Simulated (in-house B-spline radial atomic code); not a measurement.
# Cn⁹⁺: excited configurations

Aim: the energies of several excited configurations of Cn⁹⁺ above a reference configuration, each from its own self-consistent run.

Method: Dirac-Hartree-Fock, average of configuration, Fermi nucleus, basis-set limit. Code: in-house B-spline radial atomic code version 1.

### 1 The atom as given

- element: copernicium (Z = 112)
- charge: +9
- electrons: 103
- configuration: [Rn] 5f14 6d3
- Hamiltonian: Dirac-Coulomb
- nucleus: Fermi, rms radius 6.072 fm

The outer shells:

[Rn] 5f14 6d3
```
[Rn] core
5f [↑↓][↑↓][↑↓][↑↓][↑↓][↑↓][↑↓]
6d [↑ ][↑ ][↑ ][  ][  ]
```

The boxes draw the filling by Hund's rule, which heavy ions in jj coupling don't follow; these runs average over all states of the configuration.

The configuration is taken from the isoelectronic series, and need not be the lowest at this charge.

The run's settings:

```ini
Z = 112
electrons = 103.0
configuration = [Rn] 5f14 6d3
hamiltonian = dirac
method = hf
spin_polarised = False
nucleus = fermi
rms_radius = 6.071585889341805
mass_number = 285
atomic_mass = 285.177227
speed_of_light = 137.035999084
```

The reference is known from an earlier run: -47308.413042 hartree in all. Up to eight levels, counted from the top:

```csv
orbital,occupation,energy (eV),<r> (bohr)
5d5/2,6,-424.11,0.6041
6s1/2,2,-284.23,0.9247
6p1/2,2,-239.73,0.9745
5f5/2,6,-222.95,0.6931
5f7/2,8,-216.36,0.7085
6p3/2,4,-188.80,1.160
6d3/2,1.2,-135.57,1.354
6d5/2,1.8,-130.76,1.411
```

### 2 [Xe] 4f14 5d9 5f14 6s2 6p6 6d3 9f1

Settings: those of step 1 with these lines changed.

```diff
@@ -2,3 +2,3 @@
 electrons = 103.0
-configuration = [Rn] 5f14 6d3
+configuration = [Xe] 4f14 5d9 5f14 6s2 6p6 6d3 9f1
 hamiltonian = dirac
```

From the run's result record (rounded, not every field):

```text
{
  "status": "converged",
  "iterations": 10,
  "energy [hartree]": {"total": -47293.5345025, "kinetic": 67422.6922847, "nuclear": -130326.970103, "coulomb": 16277.7302556, "exact_exchange": -666.986940094},
  "breit [hartree]": {"gaunt": 88.67105, "retardation": -8.967349, "frequency_dependence": -2.552075},
  "qed [hartree]": {"uehling": -30.97895, "wichmann_kroll": 1.957446},
  "recoil [hartree]": 0.0439212,
  "orbitals [hartree, bohr; first row names the columns]": [
    ["name", "occ", "eps", "<r>"],
    ["1s1/2", 2.0, -7076.9752, 0.009823],
    ["2s1/2", 2.0, -1451.0154, 0.040266],
    ["2p1/2", 2.0, -1411.8679, 0.031271],
    ["2p3/2", 4.0, -1013.2374, 0.044628],
    ["3s1/2", 2.0, -396.87794, 0.10673],
    ["3p1/2", 2.0, -378.05332, 0.098723],
    ["3p3/2", 4.0, -281.04874, 0.12244],
    ["3d3/2", 4.0, -251.95256, 0.1045],
    ["3d5/2", 6.0, -235.46132, 0.11095],
    ["4s1/2", 2.0, -119.44592, 0.22921],
    ["4p1/2", 2.0, -110.23457, 0.2248],
    ["4p3/2", 4.0, -82.366186, 0.26722],
    ["4d3/2", 4.0, -68.06347, 0.25907],
    ["4d5/2", 6.0, -63.537552, 0.27052],
    ["5s1/2", 2.0, -35.917487, 0.45564],
    ["5p1/2", 2.0, -31.720629, 0.4633],
    ["5p3/2", 4.0, -23.775878, 0.54478],
    ["4f5/2", 6.0, -44.822263, 0.24955],
    ["4f7/2", 8.0, -43.507788, 0.25485],
    ["5d3/2", 3.6, -17.650756, 0.57588],
    ["5d5/2", 5.4, -16.495278, 0.60004],
    ["5f5/2", 6.0, -9.0281697, 0.68325],
    ["5f7/2", 8.0, -8.7788645, 0.69778],
    ["6s1/2", 2.0, -11.173163, 0.91403],
    ["6p1/2", 2.0, -9.5088113, 0.96073],
    ["6p3/2", 4.0, -7.5558714, 1.1371],
    ["6d3/2", 1.2, -5.5271316, 1.3121],
    ["6d5/2", 1.8, -5.3313054, 1.3653],
    ["9f5/2", 0.42857, -0.97721295, 7.1294],
    ["9f7/2", 0.57143, -0.97270448, 7.167]
  ],
  "sum_r [bohr^k]": {"-1": 1164.524, "1": 48.99111, "2": 89.25397},
  "energy_minus_base [hartree]": 14.878539
}
```

It took 3.2 s on 1 thread, shared host.

energy_minus_base is the energy less that of the reference run.

Radial density 4πr²n(r) and radial functions P(r) = rR(r):

```csv
r (bohr),4πr²n,5d5/2,6d5/2,9f7/2
0.00173,120.4,0.0002,0.0001,0.0000
0.00286,168.9,0.0008,0.0004,0.0000
0.00474,201.6,0.0034,0.0015,0.0000
0.00785,194.0,0.0129,0.0056,0.0000
0.0130,169.6,0.0458,0.0201,0.0002
0.0215,201.3,0.1436,0.0628,0.0011
0.0356,221.4,0.3654,0.1596,0.0054
0.0590,190.2,0.6339,0.2749,0.0220
0.0977,226.8,0.4162,0.1728,0.0641
0.162,161.2,-0.6149,-0.2771,0.1046
0.268,145.7,-0.5847,-0.2035,0.0280
0.444,73.23,1.2064,0.5394,-0.1425
0.735,46.14,1.2066,-0.0869,-0.0517
1.22,14.28,0.2254,-1.0282,0.2372
2.01,1.102,0.0075,-0.5137,-0.0502
3.34,0.01374,0.0000,-0.0369,-0.1058
5.52,0.02165,0.0000,-0.0002,0.1528
9.15,0.1680,0.0000,0.0000,-0.4122
15.1,7.541e-05,0.0000,0.0000,-0.0089
25.1,9.073e-11,0.0000,0.0000,0.0000
```

On the record's full grid the radial density has clear maxima near r = 0.0061, 0.028, 0.098, 0.21, 4.3, 7.1 bohr.

### 3 Run with [Xe] 4f13 5d10 5f14 6s2 6p6 6d3 6f1

Settings: those of step 2 with these lines changed.

```diff
@@ -2,3 +2,3 @@
 electrons = 103.0
-configuration = [Xe] 4f14 5d9 5f14 6s2 6p6 6d3 9f1
+configuration = [Xe] 4f13 5d10 5f14 6s2 6p6 6d3 6f1
 hamiltonian = dirac
```

Main fields:

```text
{
  "status": "converged",
  "iterations": 10,
  "energy [hartree]": {"total": -47269.1198768, "kinetic": 67404.9444769, "nuclear": -130256.991713, "coulomb": 16247.7274619, "exact_exchange": -664.800102484},
  "breit [hartree]": {"gaunt": 88.68079, "retardation": -8.972185, "frequency_dependence": -2.553905},
  "qed [hartree]": {"uehling": -30.98196, "wichmann_kroll": 1.957637},
  "recoil [hartree]": 0.04391635,
  "orbitals [hartree, bohr; first row names the columns]": [
    ["name", "occ", "eps", "<r>"],
    ["1s1/2", 2.0, -7077.6297, 0.009823],
    ["2s1/2", 2.0, -1451.7652, 0.040268],
    ["2p1/2", 2.0, -1412.5904, 0.031273],
    ["2p3/2", 4.0, -1014.0054, 0.044631],
    ["3s1/2", 2.0, -397.76267, 0.10672],
    ["3p1/2", 2.0, -378.92709, 0.098719],
    ["3p3/2", 4.0, -281.91283, 0.12241],
    ["3d3/2", 4.0, -252.8112, 0.10447],
    ["3d5/2", 6.0, -236.32237, 0.11091],
    ["4s1/2", 2.0, -120.01826, 0.22879],
    ["4p1/2", 2.0, -110.81058, 0.22433],
    ["4p3/2", 4.0, -82.780599, 0.26646],
    ["4d3/2", 4.0, -68.487957, 0.25789],
    ["4d5/2", 6.0, -63.924192, 0.26919],
    ["5s1/2", 2.0, -35.890619, 0.45372],
    ["5p1/2", 2.0, -31.702237, 0.46113],
    ["5p3/2", 4.0, -23.65697, 0.54195],
    ["4f5/2", 5.5714, -45.363142, 0.24974],
    ["4f7/2", 7.4286, -44.033128, 0.25501],
    ["5d3/2", 4.0, -17.458313, 0.57236],
    ["5d5/2", 6.0, -16.2801, 0.59651],
    ["5f5/2", 6.0, -8.8018674, 0.67418],
    ["5f7/2", 8.0, -8.5458848, 0.68866],
    ["6s1/2", 2.0, -10.855135, 0.91164],
    ["6p1/2", 2.0, -9.1884164, 0.95851],
    ["6p3/2", 4.0, -7.2326558, 1.1375],
    ["6d3/2", 1.2, -5.2186721, 1.3176],
    ["6d5/2", 1.8, -5.0266044, 1.3723],
    ["6f5/2", 0.42857, -3.0495483, 1.9115],
    ["6f7/2", 0.57143, -3.0308343, 1.9315]
  ],
  "sum_r [bohr^k]": {"-1": 1163.899, "1": 43.91446, "2": 36.15429},
  "energy_minus_base [hartree]": 39.2931647
}
```

It took 3 s on 1 thread, shared host.

### 4 [Xe] 4f13 5d10 5f14 6s2 6p6 6d3 8f1

Settings: those of step 3 with these lines changed.

```diff
@@ -2,3 +2,3 @@
 electrons = 103.0
-configuration = [Xe] 4f13 5d10 5f14 6s2 6p6 6d3 6f1
+configuration = [Xe] 4f13 5d10 5f14 6s2 6p6 6d3 8f1
 hamiltonian = dirac
```

Main fields:

```text
{
  "status": "converged",
  "iterations": 10,
  "energy [hartree]": {"total": -47267.4101775, "kinetic": 67403.4220081, "nuclear": -130222.540536, "coulomb": 16216.3998009, "exact_exchange": -664.691450894},
  "breit [hartree]": {"gaunt": 88.68178, "retardation": -8.97232, "frequency_dependence": -2.553994},
  "qed [hartree]": {"uehling": -30.98207, "wichmann_kroll": 1.957644},
  "recoil [hartree]": 0.04391474,
  "orbitals [hartree, bohr; first row names the columns]": [
    ["name", "occ", "eps", "<r>"],
    ["1s1/2", 2.0, -7077.9384, 0.009823],
    ["2s1/2", 2.0, -1452.0764, 0.040268],
    ["2p1/2", 2.0, -1412.901, 0.031273],
    ["2p3/2", 4.0, -1014.317, 0.044631],
    ["3s1/2", 2.0, -398.07642, 0.10672],
    ["3p1/2", 2.0, -379.24062, 0.098719],
    ["3p3/2", 4.0, -282.22642, 0.12241],
    ["3d3/2", 4.0, -253.12457, 0.10447],
    ["3d5/2", 6.0, -236.63583, 0.11091],
    ["4s1/2", 2.0, -120.33024, 0.22878],
    ["4p1/2", 2.0, -111.12253, 0.22433],
    ["4p3/2", 4.0, -83.091747, 0.26646],
    ["4d3/2", 4.0, -68.79912, 0.25788],
    ["4d5/2", 6.0, -64.235184, 0.26918],
    ["5s1/2", 2.0, -36.198138, 0.45368],
    ["5p1/2", 2.0, -32.00924, 0.46109],
    ["5p3/2", 4.0, -23.962133, 0.54188],
    ["4f5/2", 5.5714, -45.674294, 0.24973],
    ["4f7/2", 7.4286, -44.344191, 0.25501],
    ["5d3/2", 4.0, -17.762286, 0.57227],
    ["5d5/2", 6.0, -16.583626, 0.59641],
    ["5f5/2", 6.0, -9.102749, 0.67377],
    ["5f7/2", 8.0, -8.8464495, 0.6882],
    ["6s1/2", 2.0, -11.152686, 0.91074],
    ["6p1/2", 2.0, -9.4831554, 0.95707],
    ["6p3/2", 4.0, -7.5183421, 1.1338],
    ["6d3/2", 1.2, -5.4883181, 1.3074],
    ["6d5/2", 1.8, -5.2920819, 1.3605],
    ["8f5/2", 0.42857, -1.3289807, 5.105],
    ["8f7/2", 0.57143, -1.3219723, 5.1375]
  ],
  "sum_r [bohr^k]": {"-1": 1163.592, "1": 47.05455, "2": 61.30943},
  "energy_minus_base [hartree]": 41.0028641
}
```

Run time: 3 s. Hardware: 1 thread, shared host.

### 5 Configuration [Rn] 5f14 6d2 9d1

Settings: those of step 4 with these lines changed.

```diff
@@ -2,3 +2,3 @@
 electrons = 103.0
-configuration = [Xe] 4f13 5d10 5f14 6s2 6p6 6d3 8f1
+configuration = [Rn] 5f14 6d2 9d1
 hamiltonian = dirac
```

Main fields:

```text
{
  "status": "converged",
  "iterations": 10,
  "energy [hartree]": {"total": -47304.7670283, "kinetic": 67433.0745741, "nuclear": -130397.778834, "coulomb": 16329.5020055, "exact_exchange": -669.564774304},
  "breit [hartree]": {"gaunt": 88.68816, "retardation": -8.970102, "frequency_dependence": -2.551762},
  "qed [hartree]": {"uehling": -30.97738, "wichmann_kroll": 1.957348},
  "recoil [hartree]": 0.04390131,
  "orbitals [hartree, bohr; first row names the columns]": [
    ["name", "occ", "eps", "<r>"],
    ["1s1/2", 2.0, -7076.3284, 0.009823],
    ["2s1/2", 2.0, -1450.3705, 0.040266],
    ["2p1/2", 2.0, -1411.2204, 0.031272],
    ["2p3/2", 4.0, -1012.5964, 0.044629],
    ["3s1/2", 2.0, -396.27743, 0.10673],
    ["3p1/2", 2.0, -377.44897, 0.098728],
    ["3p3/2", 4.0, -280.4542, 0.12245],
    ["3d3/2", 4.0, -251.35177, 0.1045],
    ["3d5/2", 6.0, -234.86332, 0.11095],
    ["4s1/2", 2.0, -118.88231, 0.22923],
    ["4p1/2", 2.0, -109.67227, 0.22482],
    ["4p3/2", 4.0, -81.810108, 0.26728],
    ["4d3/2", 4.0, -67.512172, 0.25889],
    ["4d5/2", 6.0, -62.988234, 0.27031],
    ["5s1/2", 2.0, -35.448092, 0.4565],
    ["5p1/2", 2.0, -31.272997, 0.46437],
    ["5p3/2", 4.0, -23.37853, 0.54655],
    ["4f5/2", 6.0, -44.262588, 0.24968],
    ["4f7/2", 8.0, -42.948781, 0.25499],
    ["5d3/2", 4.0, -17.217643, 0.57909],
    ["5d5/2", 6.0, -16.07192, 0.60382],
    ["6s1/2", 2.0, -10.905516, 0.92109],
    ["6p1/2", 2.0, -9.2538847, 0.96917],
    ["6p3/2", 4.0, -7.3505415, 1.1498],
    ["5f5/2", 6.0, -8.6752059, 0.69115],
    ["5f7/2", 8.0, -8.4327051, 0.70642],
    ["6d3/2", 0.8, -5.3856329, 1.3316],
    ["6d5/2", 1.2, -5.2012606, 1.385],
    ["9d3/2", 0.4, -1.2248335, 5.9001],
    ["9d5/2", 0.6, -1.2051789, 6.0008]
  ],
  "sum_r [bohr^k]": {"-1": 1165.156, "1": 47.33133, "2": 70.41788},
  "energy_minus_base [hartree]": 3.64601322
}
```

Wall time 2.9 s (1 thread, shared host).

### 6 [Rn] 5f13 6d3 10p1

Settings: those of step 5 with these lines changed.

```diff
@@ -2,3 +2,3 @@
 electrons = 103.0
-configuration = [Rn] 5f14 6d2 9d1
+configuration = [Rn] 5f13 6d3 10p1
 hamiltonian = dirac
```

Main fields:

```text
{
  "status": "converged",
  "iterations": 10,
  "energy [hartree]": {"total": -47301.5644521, "kinetic": 67431.6354047, "nuclear": -130354.158784, "coulomb": 16288.9209048, "exact_exchange": -667.961977823},
  "breit [hartree]": {"gaunt": 88.69931, "retardation": -8.971902, "frequency_dependence": -2.552343},
  "qed [hartree]": {"uehling": -30.97822, "wichmann_kroll": 1.957402},
  "recoil [hartree]": 0.04390543,
  "orbitals [hartree, bohr; first row names the columns]": [
    ["name", "occ", "eps", "<r>"],
    ["1s1/2", 2.0, -7076.7265, 0.009823],
    ["2s1/2", 2.0, -1450.7921, 0.040267],
    ["2p1/2", 2.0, -1411.6356, 0.031272],
    ["2p3/2", 4.0, -1013.0222, 0.044629],
    ["3s1/2", 2.0, -396.73137, 0.10673],
    ["3p1/2", 2.0, -377.9, 0.098729],
    ["3p3/2", 4.0, -280.90788, 0.12245],
    ["3d3/2", 4.0, -251.80182, 0.1045],
    ["3d5/2", 6.0, -235.31516, 0.11095],
    ["4s1/2", 2.0, -119.32714, 0.22922],
    ["4p1/2", 2.0, -110.11714, 0.2248],
    ["4p3/2", 4.0, -82.24848, 0.26724],
    ["4d3/2", 4.0, -67.951535, 0.25884],
    ["4d5/2", 6.0, -63.426298, 0.27025],
    ["5s1/2", 2.0, -35.855238, 0.45601],
    ["5p1/2", 2.0, -31.673926, 0.46374],
    ["5p3/2", 4.0, -23.749102, 0.54526],
    ["4f5/2", 6.0, -44.699472, 0.24986],
    ["4f7/2", 8.0, -43.385308, 0.25518],
    ["5d3/2", 4.0, -17.562053, 0.57697],
    ["5d5/2", 6.0, -16.407778, 0.60134],
    ["6s1/2", 2.0, -11.151724, 0.91507],
    ["6p1/2", 2.0, -9.4891653, 0.96196],
    ["6p3/2", 4.0, -7.5429873, 1.1387],
    ["5f5/2", 5.5714, -9.0037485, 0.68434],
    ["5f7/2", 7.4286, -8.7568764, 0.69894],
    ["6d3/2", 1.2, -5.5192332, 1.3138],
    ["6d5/2", 1.8, -5.3243601, 1.3669],
    ["10p1/2", 0.33333, -1.1141452, 6.6876],
    ["10p3/2", 0.66667, -1.0406269, 7.1629]
  ],
  "sum_r [bohr^k]": {"-1": 1164.767, "1": 48.79163, "2": 86.40403},
  "energy_minus_base [hartree]": 6.84858937
}
```

It took 3.1 s on 1 thread, shared host.

### 7 Configuration [Rn] 5f13 6d3 7d1

Settings: those of step 6 with these lines changed.

```diff
@@ -2,3 +2,3 @@
 electrons = 103.0
-configuration = [Rn] 5f13 6d3 10p1
+configuration = [Rn] 5f13 6d3 7d1
 hamiltonian = dirac
```

Main fields:

```text
{
  "status": "converged",
  "iterations": 10,
  "energy [hartree]": {"total": -47303.1551285, "kinetic": 67433.0634218, "nuclear": -130382.363127, "coulomb": 16314.171235, "exact_exchange": -668.026658695},
  "breit [hartree]": {"gaunt": 88.6996, "retardation": -8.971989, "frequency_dependence": -2.552274},
  "qed [hartree]": {"uehling": -30.97808, "wichmann_kroll": 1.957393},
  "recoil [hartree]": 0.04390787,
  "orbitals [hartree, bohr; first row names the columns]": [
    ["name", "occ", "eps", "<r>"],
    ["1s1/2", 2.0, -7076.4732, 0.009823],
    ["2s1/2", 2.0, -1450.5376, 0.040267],
    ["2p1/2", 2.0, -1411.3811, 0.031272],
    ["2p3/2", 4.0, -1012.7678, 0.044629],
    ["3s1/2", 2.0, -396.47894, 0.10674],
    ["3p1/2", 2.0, -377.64734, 0.098729],
    ["3p3/2", 4.0, -280.65582, 0.12245],
    ["3d3/2", 4.0, -251.54945, 0.1045],
    ["3d5/2", 6.0, -235.06295, 0.11095],
    ["4s1/2", 2.0, -119.07689, 0.22922],
    ["4p1/2", 2.0, -109.86693, 0.2248],
    ["4p3/2", 4.0, -81.998693, 0.26725],
    ["4d3/2", 4.0, -67.702081, 0.25884],
    ["4d5/2", 6.0, -63.176977, 0.27025],
    ["5s1/2", 2.0, -35.608391, 0.45603],
    ["5p1/2", 2.0, -31.427441, 0.46376],
    ["5p3/2", 4.0, -23.503407, 0.5453],
    ["4f5/2", 6.0, -44.449624, 0.24987],
    ["4f7/2", 8.0, -43.135519, 0.25518],
    ["5d3/2", 4.0, -17.317301, 0.57703],
    ["5d5/2", 6.0, -16.163365, 0.60142],
    ["6s1/2", 2.0, -10.914051, 0.91568],
    ["6p1/2", 2.0, -9.254024, 0.96269],
    ["6p3/2", 4.0, -7.3128025, 1.14],
    ["5f5/2", 5.5714, -8.7604462, 0.68474],
    ["5f7/2", 7.4286, -8.513791, 0.69939],
    ["6d3/2", 1.2, -5.295242, 1.3125],
    ["6d5/2", 1.8, -5.1020428, 1.3657],
    ["7d3/2", 0.4, -2.6953859, 2.6131],
    ["7d5/2", 0.6, -2.6301678, 2.6853]
  ],
  "sum_r [bohr^k]": {"-1": 1165.019, "1": 44.45445, "2": 39.61806},
  "energy_minus_base [hartree]": 5.257913
}
```

Wall time 2.9 s (1 thread, shared host).

### 8 The excitation energies

| net move | configuration | energy above the reference (eV) | largest <r> (bohr) |
| --- | --- | --- | --- |
| 6d → 9d | [Rn] 5f14 6d2 9d1 | 99.213 | 6.00 |
| 5f → 7d | [Rn] 5f13 6d3 7d1 | 143.08 | 2.69 |
| 5f → 10p | [Rn] 5f13 6d3 10p1 | 186.36 | 7.16 |
| 5d → 9f | [Xe] 4f14 5d9 5f14 6s2 6p6 6d3 9f1 | 404.87 | 7.17 |
| 4f → 6f | [Xe] 4f13 5d10 5f14 6s2 6p6 6d3 6f1 | 1069.22 | 1.93 |
| 4f → 8f | [Xe] 4f13 5d10 5f14 6s2 6p6 6d3 8f1 | 1115.74 | 5.14 |

Quantum defects of the promoted electron, δ = n − ζ/√(−2ε) with ζ = 10 and ε its orbital energy in hartree:

| promotion | δ |
| --- | --- |
| 6d → 9d | 2.580 |
| 5f → 7d | 2.661 |
| 5f → 10p | 3.149 |
| 5d → 9f | 1.838 |
| 4f → 8f | 1.857 |

What this shows: The energies run from 99.213 eV (6d → 9d) to 1115.74 eV (4f → 8f). Koopmans' estimate of the ionisation threshold is 130.76 eV; 5 configurations exceed it by over 2 % and could autoionise. Two partly filled shells share a symmetry and can mix in the average, which may lower the energy, for: 6d → 9d; 5f → 7d; 5d → 9f; 4f → 6f; 4f → 8f. These are averages over configurations, without correlation, not spectroscopic levels.
